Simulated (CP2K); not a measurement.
# PM6 run of Si2H4OF2 (SMILES O[SiH](F)[SiH2]F)

Aim: the energy change on altering one bond length of Si2H4OF2 at PM6, from 2 runs. 

The results are computed with CP2K 2026.2.

### 1 The molecule

Si2H4OF2 has 9 atoms, charge 0, and is taken as a singlet. SMILES: `O[SiH](F)[SiH2]F`. Geometry: relaxed at PBE0-D4/def2-TZVP. This is one conformer, not always the lowest.

Bond lengths: O1–Si2 1.634 Å, Si2–F3 1.601 Å, Si2–Si4 2.358 Å, Si4–F5 1.612 Å, O1–H6 0.959 Å, Si2–H7 1.480 Å, Si4–H8 1.485 Å, Si4–H9 1.487 Å. Some angles: O1–Si2–F3 110.8°, O1–Si2–Si4 109.5°, F3–Si2–Si4 107.8°, Si2–Si4–F5 106.0°, O1–Si2–H7 106.2°, F3–Si2–H7 107.1°, Si4–Si2–H7 115.4°, Si2–O1–H6 118.4°, Si2–Si4–H8 114.0°, Si2–Si4–H9 111.6°.

### 2 The energy at PM6

molecule.xyz reads:

```xyz
9

O      0.844300     1.766700    -0.485000
Si     0.969400     0.137800    -0.453100
F      0.986700    -0.459700    -1.938500
Si    -0.894000    -0.772400     0.668300
F     -2.133900     0.202600     0.333800
H     -0.014200     2.154900    -0.665100
H      2.284600    -0.163900     0.153800
H     -1.253000    -2.143900     0.226600
H     -0.701500    -0.768300     2.142300
```

calc.inp reads:

```
&GLOBAL
  PROJECT calc
  RUN_TYPE ENERGY
  PRINT_LEVEL MEDIUM
&END

&FORCE_EVAL
  METHOD Quickstep
  &DFT
    CHARGE 0
    MULTIPLICITY 1
    ! Quickstep
    &QS
      METHOD PM6
      EPS_DEFAULT 1.0E-10
      &SE
        &COULOMB
          CUTOFF [angstrom] 50
          RC_RANGE [angstrom] 0
        &END
        &EXCHANGE
          CUTOFF [angstrom] 50
          RC_RANGE [angstrom] 0
        &END
      &END
    &END
    ! cluster boundary conditions
    &POISSON
      PERIODIC NONE
      POISSON_SOLVER ANALYTIC
    &END
    ! self-consistent field
    &SCF
      SCF_GUESS ATOMIC
      EPS_SCF 1.0E-06
      MAX_SCF 150
      &DIAGONALIZATION
        ALGORITHM STANDARD
      &END
      &MIXING
        METHOD DIRECT_P_MIXING
        ALPHA 0.4
      &END
    &END
    &PRINT
      &MOMENTS
        PERIODIC F
        REFERENCE COM
        MAX_MOMENT 1
      &END
      &MO ON
        ENERGIES T
        OCCUPATION_NUMBERS T
        NDIGITS 6
        &EACH
          QS_SCF 0
        &END
        ADD_LAST NUMERIC
      &END
      &HIRSHFELD OFF
      &END
    &END
  &END
  &SUBSYS
    &CELL
      ABC [angstrom] 14.4 14.3 14.1
      PERIODIC NONE
    &END
    &TOPOLOGY
      COORD_FILE_NAME molecule.xyz
      COORD_FILE_FORMAT XYZ
      &CENTER_COORDINATES
      &END
    &END
  &END
&END
```

On the command line:

```
$ OMP_NUM_THREADS=1 cp2k.psmp -i calc.inp -o calc.out
```

Log:

```text
CP2K| version string:                                       CP2K version 2026.2
[...]
 GLOBAL| Method name                                                        CP2K
[...]
 GLOBAL| Run type                                                         ENERGY
[...]
                             - Atoms:                                          9
[...]
                             - Spherical basis functions:                     34
[...]
 Number of electrons:                                                         32
[...]
     1 P_Mix/Diag. 0.40E+00    0.0     0.78339207       -47.3388743895 -4.73E+01
[...]
    18 DIIS/Diag.  0.35E-06    0.0     0.00000070       -52.8697680064 -5.84E-11
  *** SCF run converged in    18 steps ***
  Core-core repulsion energy [eV]:                           1952.76214909074429
  Core Hamiltonian energy [eV]:                             -2415.44256735886620
  Two-electron integral energy [eV]:                        -1951.95826672321891
  Electronic energy [eV]:                                   -3391.42170072047566
  Total energy [eV]:                                        -1438.65955162973137
  Atomic reference energy [eV]:                              1427.94566650063621
  Heat of formation [kcal/mol]:                              -247.06808006012938
[...]
 SE_DIPOLE| Moment [Debye]          0.44056685       0.31715908      -1.33661823
 SE_DIPOLE| Derivative [a.u.]       0.00000000       0.00000000       0.00000000
 ENERGY| Total FORCE_EVAL ( QS ) energy [hartree]            -52.869768006418447
[...]
```

It took 0.22 s on 1 thread of Arm Neoverse V2, shared host.

### 3 The distorted shape, same level

molecule.xyz reads:

```xyz
9

O      0.647016     1.811956    -0.576037
Si     0.772116     0.183056    -0.544137
F      0.789416    -0.414444    -2.029537
Si    -1.091284    -0.727144     0.577263
F     -2.331184     0.247856     0.242763
H     -0.211484     2.200156    -0.756137
H      2.284600    -0.163900     0.153800
H     -1.450284    -2.098644     0.135563
H     -0.898784    -0.723044     2.051263
```

job.inp reads:

```
&GLOBAL
  PROJECT job
  RUN_TYPE ENERGY
  PRINT_LEVEL MEDIUM
&END GLOBAL

&FORCE_EVAL
  METHOD QUICKSTEP
  &DFT
    CHARGE 0
    MULTIPLICITY 1
    &QS
      METHOD PM6
      EPS_DEFAULT 1.0E-10
      &SE
        &COULOMB
          CUTOFF [angstrom] 50
          RC_RANGE [angstrom] 0
        &END COULOMB
        &EXCHANGE
          CUTOFF [angstrom] 50
          RC_RANGE [angstrom] 0
        &END EXCHANGE
      &END SE
    &END QS
    &POISSON
      PERIODIC NONE
      POISSON_SOLVER ANALYTIC
    &END POISSON
    # SCF settings
    &SCF
      SCF_GUESS ATOMIC
      EPS_SCF 1.0E-06
      MAX_SCF 150
      &DIAGONALIZATION
        ALGORITHM STANDARD
      &END DIAGONALIZATION
      &MIXING
        METHOD DIRECT_P_MIXING
        ALPHA 0.4
      &END MIXING
    &END SCF
    &PRINT
      &MOMENTS
        PERIODIC F
        REFERENCE COM
        MAX_MOMENT 1
      &END MOMENTS
      &MO ON
        ENERGIES T
        OCCUPATION_NUMBERS T
        NDIGITS 6
        &EACH
          QS_SCF 0
        &END EACH
        ADD_LAST NUMERIC
      &END MO
      &HIRSHFELD OFF
      &END HIRSHFELD
    &END PRINT
  &END DFT
  # structure
  &SUBSYS
    &CELL
      ABC [angstrom] 14.6 14.3 14.1
      PERIODIC NONE
    &END CELL
    &TOPOLOGY
      COORD_FILE_NAME molecule.xyz
      COORD_FILE_FORMAT XYZ
      &CENTER_COORDINATES
      &END CENTER_COORDINATES
    &END TOPOLOGY
  &END SUBSYS
&END FORCE_EVAL
```

On the command line:

```
$ OMP_NUM_THREADS=1 cp2k.psmp -i job.inp > job.out 2>&1
```

Log:

```text
CP2K| version string:                                       CP2K version 2026.2
[...]
 GLOBAL| Method name                                                        CP2K
[...]
 GLOBAL| Run type                                                         ENERGY
[...]
                             - Atoms:                                          9
[...]
                             - Spherical basis functions:                     34
[...]
 Number of electrons:                                                         32
[...]
     1 P_Mix/Diag. 0.40E+00    0.0     0.78024873       -47.3863590267 -4.74E+01
[...]
    18 DIIS/Diag.  0.35E-06    0.0     0.00000075       -52.8537717116 -6.22E-11
  *** SCF run converged in    18 steps ***
  Core-core repulsion energy [eV]:                           1944.32764935880391
  Core Hamiltonian energy [eV]:                             -2414.20103752110253
  Two-electron integral energy [eV]:                        -1936.70176429917819
  Electronic energy [eV]:                                   -3382.55191967069140
  Total energy [eV]:                                        -1438.22427031188749
  Atomic reference energy [eV]:                              1427.94566650063621
  Heat of formation [kcal/mol]:                              -237.03025361436374
[...]
 SE_DIPOLE| Moment [Debye]          0.54662274       0.39179610      -1.44402344
 SE_DIPOLE| Derivative [a.u.]       0.00000000       0.00000000       0.00000000
 ENERGY| Total FORCE_EVAL ( QS ) energy [hartree]            -52.853771711627324
[...]
```

Run time: 0.22 s. Hardware: 1 thread of Arm Neoverse V2, shared host.

### 4 Results

At PM6:

```
                                                          quantity            value
                                         first shape: total energy     -52.86977 Eh
                                        first shape: dipole moment           1.44 D
                                          first shape: HOMO energy         -8.94 eV
                                    first shape: heat of formation  -247.1 kcal/mol
                                     distorted shape: total energy     -52.85377 Eh
                                    distorted shape: dipole moment           1.59 D
                                      distorted shape: HOMO energy         -8.89 eV
                                distorted shape: heat of formation  -237.0 kcal/mol
energy change with the Si2–H7 bond stretched from 1.480 to 1.702 Å         0.435 eV
```

**Reading.** With the Si2–H7 bond stretched from 1.480 to 1.702 Å the energy rises by 0.44 eV (42.0 kJ/mol). The first shape isn't relaxed at this level, so the change isn't measured from a minimum.
